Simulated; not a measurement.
# TiPd: the cost of one run

Method: DFT PBE, scalar-relativistic, plane waves, PAW.

2 further runs of the same task are left out: 2 set aside as unsound or not needed.

**1. The starting structure**

Symmetry: Pm-3m, No. 221, cubic system. The conventional cell has a = 3.176 Å, b = 3.176 Å, c = 3.176 Å, α = 90.00°, β = 90.00°, γ = 90.00°. Ti (site symmetry m-3m) has 8 Pd at 2.75 Å as nearest neighbours. Around Pd (site symmetry m-3m) lie 8 Ti at 2.75 Å.

Structure file:

```xyz
2
Lattice="3.1758 0.0000 0.0000 0.0000 3.1758 0.0000 0.0000 0.0000 3.1758" Properties=species:S:1:pos:R:3 pbc="T T T"
Ti    1.5879    1.5879    1.5879
Pd    0.0000    0.0000    0.0000
```

This cell was relaxed beforehand with the same method: volume 16.01 Å³/atom, gap on the mesh none (metal).

The unstrained cell was computed beforehand with the same settings: E(σ→0) = -9473.4449 eV for 2 atoms, gap none (metal).

**2. At -1.5 %**

The input, input.yaml:

```yaml
crystal:
  lattice:
    - [3.1281305111, 0.0, 0.0]
    - [0.0, 3.1281305111, 0.0]
    - [0.0, 0.0, 3.2043489195]
  atoms:
    - { symbol: Ti, position: [0.5, 0.5, 0.5] }
    - { symbol: Pd, position: [0.0, 0.0, 0.0] }
basis:
  ecutwfc: 420
kpoints:
  mp_grid: { grid: [14, 14, 14] }
hamiltonian:
  xc: pbe
scf:
  occupations: { method: gaussian, width: 0.1 }
output:
  forces: true
  stress: true
  eigenvalues: true
relax:
  adjacent_minimum: "off"
  f_tol: 0.008
  max_steps: 40
  cell: { stress_tol: 0.015, fix: [a, b, gamma] }
```

**Question.** How long does this run take on 1 thread of an x86-64 CPU, shared host, and how much memory does it need?

About 39 s, with a peak of 0.5 GiB.
